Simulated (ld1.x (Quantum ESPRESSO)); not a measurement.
**Pseudopotential generation for Pa: PAW, PBE**

Do these settings give a usable potential? It is generated, then checked for transferability, scattering, ghosts and hardness.

The numbers are computed with ld1.x (Quantum ESPRESSO) 7.5 (PBE, scalar-relativistic, spin-unpolarised reference atom).

### Step 1. The atom and the settings

The settings as typed:

```json
{
 "element": "protactinium (Pa, Z = 91)",
 "type": "PAW",
 "frozen core": "[Xe] 4f14 5d10",
 "valence charge": "13",
 "reference configuration": "5f2 6s2 6p6 6d1 7s2 7p0",
 "partial waves": "6s (bound): rcut 2.35, rcutus 3.10 bohr; 7s (bound): rcut 2.35, rcutus 3.10 bohr; 6p (bound): rcut 2.40, rcutus 2.60 bohr; 7p (bound, empty): rcut 2.40, rcutus 2.60 bohr; 6d (bound): rcut 3.25, rcutus 4.15 bohr; 6d channel at 1.95 Ry: rcut 3.25, rcutus 4.15 bohr; 5f (bound): rcut 1.90, rcutus 2.25 bohr; 5f channel at 0.25 Ry: rcut 1.90, rcutus 2.25 bohr",
 "local potential": "all-electron potential smoothed inside 3.00 bohr (lloc = -1)",
 "core correction": "Bessel-smoothed model core inside 1.55 bohr",
 "augmentation charge": "PSQ, inside the norm-conserving radii"
}
```

The outer shells as boxes (Hund's rule for the drawing; the calculation is spin-unpolarised):

```
[Xe] core
4f [↑↓][↑↓][↑↓][↑↓][↑↓][↑↓][↑↓]
5d [↑↓][↑↓][↑↓][↑↓][↑↓]
5f [↑ ][↑ ][  ][  ][  ][  ][  ]
6s [↑↓]
6p [↑↓][↑↓][↑↓]
6d [↑ ][  ][  ][  ][  ]
7s [↑↓]
7p [  ][  ][  ]
```

An earlier all-electron run gives the scale for the radii.

All-electron outer shells of the reference configuration (PBE, scalar-relativistic, ld1.x):

```csv
shell,level (eV),outermost node (bohr),outermost maximum (bohr)
5p,-196.92,0.41,0.71
5d,-93.11,0.43,0.82
6s,-45.67,0.80,1.39
6p,-22.40,0.91,1.65
7s,-4.16,1.79,3.54
6d,-2.37,1.10,2.46
5f,-2.35,0.45,1.11
7p,-1.16,2.27,5.02
```

### Step 2. Generating the potential

Pa.in

```
 &input
   title='Pa', zed=91., rel=1, dft='PBE', iswitch=3,
   config='[Rn] 5f2 6d1 7s2 7p0',
   nld=4, rlderiv=4.50, eminld=-5.0, emaxld=5.0, deld=0.02
 /
 &inputp
   pseudotype=3, lpaw=.true., tm=.true., lloc=-1, rcloc=3.00,
   nlcc=.true., new_core_ps=.true., rcore=1.55,
   which_augfun='PSQ', rmatch_augfun_nc=.true.,
   file_pseudopw='Pa.UPF', file_wfcaegen='ae.wfc', file_wfcncgen='nc.wfc', file_beta='beta', file_chi='chi', file_wfcusgen='us.wfc'
 /
8
6S  1  0   2.00   0.00  2.35  3.10  0.0
7S  2  0   2.00   0.00  2.35  3.10  0.0
6P  2  1   6.00   0.00  2.40  2.60  0.0
7P  3  1   0.00   0.00  2.40  2.60  0.0
6D  3  2   1.00   0.00  3.25  4.15  0.0
6D  3  2   0.00   1.95  3.25  4.15  0.0
5F  4  3   2.00   0.00  1.90  2.25  0.0
5F  4  3   0.00   0.25  1.90  2.25  0.0
 &test
   configts(1)='5f2 6s2 6p6 6d1 7s2 7p0'
 /
```

Run with:

```
ld1.x < Pa.in > Pa.out
```

What the program wrote to Pa.out (without the banner and most projector matrices):

```text
     Program LD1 v.7.5
     --------------------------- All-electron run ----------------------------

     Pa
     scalar relativistic calculation

     atomic number is 91.00
     dft =PBE   lsd =0 sic =0 latt =0  beta=0.20 tr2=1.0E-14
     Exchange-correlation= PBE
                           (   1   4   3   4   0   0   0)
     mesh =1291 r(mesh) = 100.90107 a.u. xmin = -7.00 dx = 0.01250
     1 Ry =  13.60569312 eV, c = 137.03599908

     n l     nl                  e(Ry)          e(Ha)          e(eV)
     1 0     1S 1( 2.00)     -8309.3682     -4154.6841   -113054.7136
     2 0     2S 1( 2.00)     -1547.1086      -773.5543    -21049.4855
     2 1     2P 1( 6.00)     -1289.2158      -644.6079    -17540.6744
     3 0     3S 1( 2.00)      -389.0937      -194.5469     -5293.8897
     3 1     3P 1( 6.00)      -317.3391      -158.6695     -4317.6178
     4 0     4S 1( 2.00)       -98.3996       -49.1998     -1338.7954
     4 1     4P 1( 6.00)       -74.9632       -37.4816     -1019.9258
     3 2     3D 1(10.00)      -254.2546      -127.1273     -3459.3097
     5 0     5S 1( 2.00)       -21.6565       -10.8282      -294.6516
     5 1     5P 1( 6.00)       -14.4733        -7.2367      -196.9195
     4 2     4D 1(10.00)       -51.0837       -25.5419      -695.0297
     6 0     6S 1( 2.00)        -3.3570        -1.6785       -45.6739
     5 2     5D 1(10.00)        -6.8434        -3.4217       -93.1086
     4 3     4F 1(14.00)       -25.6422       -12.8211      -348.8803
     6 1     6P 1( 6.00)        -1.6463        -0.8231       -22.3986
     5 3     5F 1( 2.00)        -0.1726        -0.0863        -2.3489
     6 2     6D 1( 1.00)        -0.1739        -0.0869        -2.3655
     7 0     7S 1( 2.00)        -0.3059        -0.1529        -4.1615
     7 1     7P 1( 0.00)        -0.0856        -0.0428        -1.1643

     final scf error:  9.7E-15 reached in  32 iterations

     Etot =  -54411.832581 Ry,  -27205.916291 Ha, -740310.696358 eV

     Ekin =   63787.026326 Ry,   31893.513163 Ha,  867866.705416 eV
     Encl = -137565.747270 Ry,  -68782.873635 Ha,-1871677.341585 eV
     Eh   =   20292.241777 Ry,   10146.120889 Ha,  276090.014398 eV
     Exc  =    -925.353414 Ry,    -462.676707 Ha,  -12590.074588 eV

     normalization and overlap integrals

     s(1S/1S) =  1.000000  <r> =   0.0139  <r2> =    0.0003  r(max) =   0.0082
     s(2S/2S) =  1.000000  <r> =   0.0582  <r2> =    0.0040  r(max) =   0.0492
     s(2P/2P) =  1.000000  <r> =   0.0541  <r2> =    0.0036  r(max) =   0.0419
     s(3S/3S) =  1.000000  <r> =   0.1502  <r2> =    0.0258  r(max) =   0.1390
     s(3P/3P) =  1.000000  <r> =   0.1543  <r2> =    0.0276  r(max) =   0.1407
     s(4S/4S) =  1.000000  <r> =   0.3258  <r2> =    0.1197  r(max) =   0.3093
     s(4P/4P) =  1.000000  <r> =   0.3506  <r2> =    0.1395  r(max) =   0.3293
     s(3D/3D) =  1.000000  <r> =   0.1403  <r2> =    0.0230  r(max) =   0.1152
     s(5S/5S) =  1.000000  <r> =   0.6818  <r2> =    0.5194  r(max) =   0.6467
     s(5P/5P) =  1.000000  <r> =   0.7680  <r2> =    0.6617  r(max) =   0.7147
     s(4D/4D) =  1.000000  <r> =   0.3642  <r2> =    0.1526  r(max) =   0.3334
     s(6S/6S) =  1.000000  <r> =   1.5090  <r2> =    2.5431  r(max) =   1.3863
     s(5D/5D) =  1.000000  <r> =   0.9066  <r2> =    0.9337  r(max) =   0.8201
     s(4F/4F) =  1.000000  <r> =   0.3622  <r2> =    0.1539  r(max) =   0.2906
     s(6P/6P) =  1.000000  <r> =   1.8638  <r2> =    3.9117  r(max) =   1.6514
     s(5F/5F) =  1.000000  <r> =   1.6147  <r2> =    3.3747  r(max) =   1.1070
     s(6D/6D) =  1.000000  <r> =   3.3389  <r2> =   13.3847  r(max) =   2.4636
     s(7S/7S) =  1.000000  <r> =   4.1363  <r2> =   19.3408  r(max) =   3.5400
     s(7P/7P) =  1.000000  <r> =   6.1627  <r2> =   43.6164  r(max) =   5.0236

     ------------------------ End of All-electron run ------------------------

     --------------------- Generating PAW atomic setup --------------------

      Generating local potential from pseudized AE potential:
      Matching radius rcloc =   3.0000

      Local pseudo, rcloc= 2.972 Estimated cut-off energy=     2.83 Ry

      Computing core charge for nlcc:

       r > 1.55 : true rho core
      Core charge pseudized with two Bessel functions
      Integrated core pseudo-charge :  12.73
      Wfc-us  6S rcutus= 3.124  Estimated cut-off energy=     6.10 Ry
      Wfc-us  7S rcutus= 3.124  Estimated cut-off energy=    12.36 Ry
      Wfc-us  6P rcutus= 2.623  Estimated cut-off energy=    12.26 Ry
      Wfc-us  7P rcutus= 2.623  Estimated cut-off energy=    21.59 Ry
      Wfc-us  6D rcutus= 4.113  Estimated cut-off energy=     6.88 Ry
      Wfc-us  6D rcutus= 4.113  Estimated cut-off energy=     7.67 Ry
      Wfc-us  5F rcutus= 2.257  Estimated cut-off energy=    31.24 Ry
      Wfc-us  5F rcutus= 2.257  Estimated cut-off energy=    37.69 Ry

     Required augmentation: PSQ   radius:    4.150000

     Q pseudized with Bessel functions
     Expected ecutrho=     160.2125 due to l1=  3   l2=  3

     Estimated PAW energy = -995.640807 Ryd

     The PAW screened D coefficients
    -0.76929     1.96907     0.00000     0.00000     0.00000     0.00000
     0.00000     0.00000
     1.96907     1.97292     0.00000     0.00000     0.00000     0.00000
     0.00000     0.00000
     0.00000     0.00000     0.18464     0.17715     0.00000     0.00000
     0.00000     0.00000
     0.00000     0.00000     0.17715     0.03949     0.00000     0.00000
     0.00000     0.00000
     0.00000     0.00000     0.00000     0.00000    -0.05568     0.02887
     0.00000     0.00000
     0.00000     0.00000     0.00000     0.00000     0.02887     0.26685
     0.00000     0.00000
     0.00000     0.00000     0.00000     0.00000     0.00000     0.00000
    -1.37624    -0.73878
     0.00000     0.00000     0.00000     0.00000     0.00000     0.00000
    -0.73878    -0.39809

     The PAW descreened D coefficients (US)
     0.29839    -0.29438     0.00000     0.00000     0.00000     0.00000
     0.00000     0.00000
    -0.29438    -1.77148     0.00000     0.00000     0.00000     0.00000
     0.00000     0.00000
     0.00000     0.00000    -0.49373    -0.42759     0.00000     0.00000
     0.00000     0.00000
     0.00000     0.00000    -0.42759    -0.24824     0.00000     0.00000
     0.00000     0.00000
     0.00000     0.00000     0.00000     0.00000     0.40294     0.73663
     0.00000     0.00000
     0.00000     0.00000     0.00000     0.00000     0.73663     1.04203
     0.00000     0.00000
     0.00000     0.00000     0.00000     0.00000     0.00000     0.00000
     1.24260     0.88631
     0.00000     0.00000     0.00000     0.00000     0.00000     0.00000
     0.88631     0.60404

     ------------------- End of pseudopotential generation -------------------

     [... the all-electron block is printed once more ...]


     Computing logarithmic derivative in   4.51728
     Computing logarithmic derivative in   4.51728
     Computing the partial wave expansion
     R is outside the sphere for l=    0 j= 0.00
     R is outside the sphere for l=    0 j= 0.00
     R is outside the sphere for l=    1 j= 0.00
     R is outside the sphere for l=    1 j= 0.00
     R is outside the sphere for l=    2 j= 0.00
     R is outside the sphere for l=    2 j= 0.00
     R is outside the sphere for l=    3 j= 0.00
     R is outside the sphere for l=    3 j= 0.00

     ---------------------- Testing the pseudopotential ----------------------

     Pa
     scalar relativistic calculation

     atomic number is 91.00   valence charge is 13.00
     dft = SLA  PW   PBX  PBC   lsd =0 sic =0 latt =0  beta=0.20 tr2=1.0E-14
     mesh =1291 r(mesh) = 100.90107 xmin = -7.00 dx = 0.01250

     n l     nl             e AE (Ry)        e PS (Ry)    De AE-PS (Ry)
     4 3     5F   1( 2.00)       -0.17264       -0.17262       -0.00002
     1 0     6S   1( 2.00)       -3.35697       -3.35695       -0.00003
     2 1     6P   1( 6.00)       -1.64627       -1.64625       -0.00002
     3 2     6D   1( 1.00)       -0.17386       -0.17385       -0.00001
     2 0     7S   1( 2.00)       -0.30586       -0.30586       -0.00000
     3 1     7P   1( 0.00)       -0.08557       -0.08557       -0.00000

     eps = 6.2E-15  iter =  8

     Etot =  -54411.832581 Ry,  -27205.916291 Ha, -740310.696358 eV
     Etotps =  -995.640805 Ry,    -497.820402 Ha,  -13546.383253 eV

     Ekin =     177.558120 Ry,      88.779060 Ha,    2415.801297 eV
     Encl =    -319.311563 Ry,    -159.655782 Ha,   -4344.455142 eV
     Ehrt =      71.466108 Ry,      35.733054 Ha,     972.345933 eV
     Ecxc =    -925.353470 Ry,    -462.676735 Ha,  -12590.075341 eV
     (Ecc =     -23.810511 Ry,     -11.905256 Ha,    -323.958507 eV)

     ---------------------- End of pseudopotential test ----------------------
```

Run time: 5 s. Hardware: 1 thread of AMD EPYC 7R43, shared host. (Generation and the later configuration tests together.)

Partial waves on a coarse radial grid (AE all-electron, PS pseudo):

```tsv
r (bohr)	7p AE	7p PS
0.208	-0.0451	-0.0225
0.415	0.0185	-0.0825
0.622	0.1158	-0.1615
0.830	0.0346	-0.2362
1.038	-0.0868	-0.2852
1.245	-0.1672	-0.2968
1.453	-0.1929	-0.2706
1.660	-0.1745	-0.2157
1.868	-0.1270	-0.1446
2.075	-0.0643	-0.0693
2.282	0.0045	0.0040
2.490	0.0736	0.0736
2.698	0.1388	0.1388
2.905	0.1981	0.1981
3.113	0.2510	0.2510
3.320	0.2969	0.2969
3.528	0.3361	0.3361
3.735	0.3686	0.3686
3.943	0.3951	0.3951
4.150	0.4156	0.4156
4.358	0.4309	0.4309
4.565	0.4414	0.4414
4.773	0.4476	0.4476
4.980	0.4501	0.4501
5.188	0.4494	0.4494
5.395	0.4460	0.4460
```

### Step 3. Testing the new file in other configurations

Pa.test.in

```
 &input
   title='Pa', zed=91., rel=1, dft='PBE', iswitch=2,
   config='[Rn] 5f2 6d1 7s2 7p0'
 /
 &test
   file_pseudo='Pa.UPF', nconf=8,
   configts(1)='5f2 6s2 6p6 6d1 7s2 7p0',
   configts(2)='5f2 6s2 6p6 6d1 7s1 7p0',
   configts(3)='5f2 6s2 6p6 6d1 7s0 7p0',
   configts(4)='5f2 6s2 6p6 6d0 7s0 7p0',
   configts(5)='5f2 6s2 6p6 6d1 7s1.5 7p0',
   configts(6)='5f3 6s2 6p6 6d1 7s0 7p0',
   configts(7)='5f2 6s2 6p5 6d1 7s2 7p0',
   configts(8)='5f1 6s2 6p6 6d0 7s0 7p0'
 /
```

Run with:

```
ld1.x < Pa.test.in > Pa.test.out
```

Pa.test.out, the pseudopotential blocks, shortened:

```text
     ---------------------- Testing the pseudopotential ----------------------

     Pa
     scalar relativistic calculation

     atomic number is 91.00   valence charge is 13.00
     dft =SLA  PW   PBX  PBC   lsd =0 sic =0 latt =0  beta=0.20 tr2=1.0E-14
     mesh =1291 r(mesh) = 100.90107 xmin = -7.00 dx = 0.01250

     n l     nl             e AE (Ry)        e PS (Ry)    De AE-PS (Ry)
     4 3     5F   1( 2.00)       -0.17264       -0.17262       -0.00002
     1 0     6S   1( 2.00)       -3.35697       -3.35695       -0.00003
     2 1     6P   1( 6.00)       -1.64627       -1.64625       -0.00002
     3 2     6D   1( 1.00)       -0.17386       -0.17385       -0.00001
     2 0     7S   1( 2.00)       -0.30586       -0.30586       -0.00000
     3 1     7P   1( 0.00)       -0.08557       -0.08557       -0.00000

     eps = 6.2E-15  iter =  8

     Etot =  -54411.832581 Ry,  -27205.916291 Ha, -740310.696358 eV
     Etotps =  -995.640805 Ry,    -497.820402 Ha,  -13546.383253 eV

     Ekin =     177.558120 Ry,      88.779060 Ha,    2415.801297 eV
     Encl =    -319.311563 Ry,    -159.655782 Ha,   -4344.455141 eV
     Ehrt =      71.466108 Ry,      35.733054 Ha,     972.345933 eV
     Ecxc =    -925.353470 Ry,    -462.676735 Ha,  -12590.075341 eV
     (Ecc =     -23.810511 Ry,     -11.905256 Ha,    -323.958507 eV)

     ---------------------- End of pseudopotential test ----------------------

     ---------------------- Testing the pseudopotential ----------------------

     Pa
     [...]
     n l     nl             e AE (Ry)        e PS (Ry)    De AE-PS (Ry)
     4 3     5F   1( 2.00)       -0.60702       -0.60651       -0.00051
     1 0     6S   1( 2.00)       -3.79527       -3.79549        0.00023
     2 1     6P   1( 6.00)       -2.08426       -2.08405       -0.00021
     3 2     6D   1( 1.00)       -0.57425       -0.57398       -0.00027
     2 0     7S   1( 1.00)       -0.67047       -0.67053        0.00006
     3 1     7P   1( 0.00)       -0.38894       -0.38851       -0.00043

     eps = 8.2E-15  iter = 16

     Etot =  -54411.348346 Ry,  -27205.674173 Ha, -740304.108003 eV
     Etotps =  -995.156282 Ry,    -497.578141 Ha,  -13539.790986 eV
     dEtot_ae =       0.484235 Ry
     dEtot_ps =       0.484523 Ry,   Delta E=      -0.000287 Ry

     [...]
     ---------------------- End of pseudopotential test ----------------------
```

6 tests gave no usable energy difference (5f2 6s2 6p6 6d1 7s0 7p0; 5f2 6s2 6p6 6d0 7s0 7p0; 5f2 6s2 6p6 6d1 7s1.5 7p0; 5f3 6s2 6p6 6d1 7s0 7p0; others); the test run stopped with "negative rho".

The tests as a table, with energies relative to 5f2 6s2 6p6 6d1 7s2 7p0.

| valence configuration | charge | ΔE all-electron (eV) | error AE − PS (meV) |
| --- | --- | --- | --- |
| 5f2 6s2 6p6 6d1 7s1 7p0 | +1 | 6.588 | -3.9 |

### Step 4. Logarithmic derivatives

Taken from the files of the generation run. The phase is arctan(r·u′/u) with u = r·R, unwrapped, with energies in Ry. A pole is an energy at which the radial function vanishes at the test radius. The pseudo phase is shifted by a multiple of π to meet the all-electron one at the reference energy. Levels narrower than the energy grid can be missing from the poles. Left out: s, p, where the overlap operator is not positive , so their phases aren't trusted. The last column is the largest difference on the grid between −1 and +1 Ry.

| channel | radius (bohr) | reference (Ry) | poles AE | poles PS | window around the reference with phases within 0.05 rad (Ry) | largest difference near zero (rad) |
| --- | --- | --- | --- | --- | --- | --- |
| d | 4.52 | -0.17 | 0.02, 2.25 | 0.02, 2.25 | below 0.9 | 0.060 |
| f | 4.52 | -0.17 | -0.15, 1.60, 4.31 | -0.15, 1.60, 4.42 | below 2.6 | 0.000 |

Phases (rad) along the scan:

```tsv
E (Ry)	d AE	d PS	f AE	f PS
-5.00	1.471	1.471	1.474	1.474
-4.48	1.465	1.465	1.469	1.469
-3.96	1.458	1.458	1.463	1.463
-3.44	1.449	1.449	1.455	1.455
-2.92	1.438	1.438	1.446	1.446
-2.40	1.424	1.424	1.434	1.434
-1.88	1.403	1.403	1.419	1.419
-1.36	1.370	1.369	1.396	1.396
-0.84	1.297	1.296	1.357	1.357
-0.32	0.701	0.698	1.245	1.245
0.20	-1.710	-1.713	-1.981	-1.980
0.72	-2.159	-2.181	-3.510	-3.510
1.24	-4.278	-4.288	-4.582	-4.582
1.76	-4.615	-4.615	-4.755	-4.754
2.28	-4.717	-4.717	-4.919	-4.914
2.80	-4.793	-4.798	-6.311	-6.133
3.32	-4.915	-4.959	-7.666	-7.648
3.84	-5.773	-7.007	-7.797	-7.787
4.36	-7.596	-7.711	-7.859	-7.849
4.88	-7.758	-7.809	-7.912	-7.896
```

### Step 5. Cutoff and ghost test in a Bessel basis

This step uses the generator's waves and projectors in a separate script. Basis: spherical Bessel functions vanishing at 20 bohr, q² up to the cutoff; potential fixed at the reference.

No cutoffs are read. The overlap operator is not positive in s, p (lowest eigenvalue -3.703), so the test is not defined there. The ghost test is not conclusive.

### Step 6. What came out

| quantity | value |
| --- | --- |
| cutoffs | not determined |
| bound ghosts | not determined |
| largest test error (AE − PS) | -3.9 meV, for 5f2 6s2 6p6 6d1 7s1 7p0 (6 tests unsolved) |
| largest phase difference near zero energy, channels read | 0.060 rad |
| lowest eigenvalue of the overlap (Bessel basis) | -3.703 (p) |
| density cutoff estimated by the generator | 160 Ry |

What this shows: The overlap operator is not positive definite in s, p, so a plane-wave run would break down once the basis is large enough. By total energies transferability is very good where solved: the largest error is 3.9 meV on 6.6 eV, for 5f2 6s2 6p6 6d1 7s1 7p0. The test run broke off, so later configurations gave nothing; the verdict rests on few tests. No cutoffs are read. Ghosts could not be judged. Near zero energy the largest phase difference among the channels read is 0.06 rad, in the d channel. All of this concerns the isolated atom, not yet a solid.
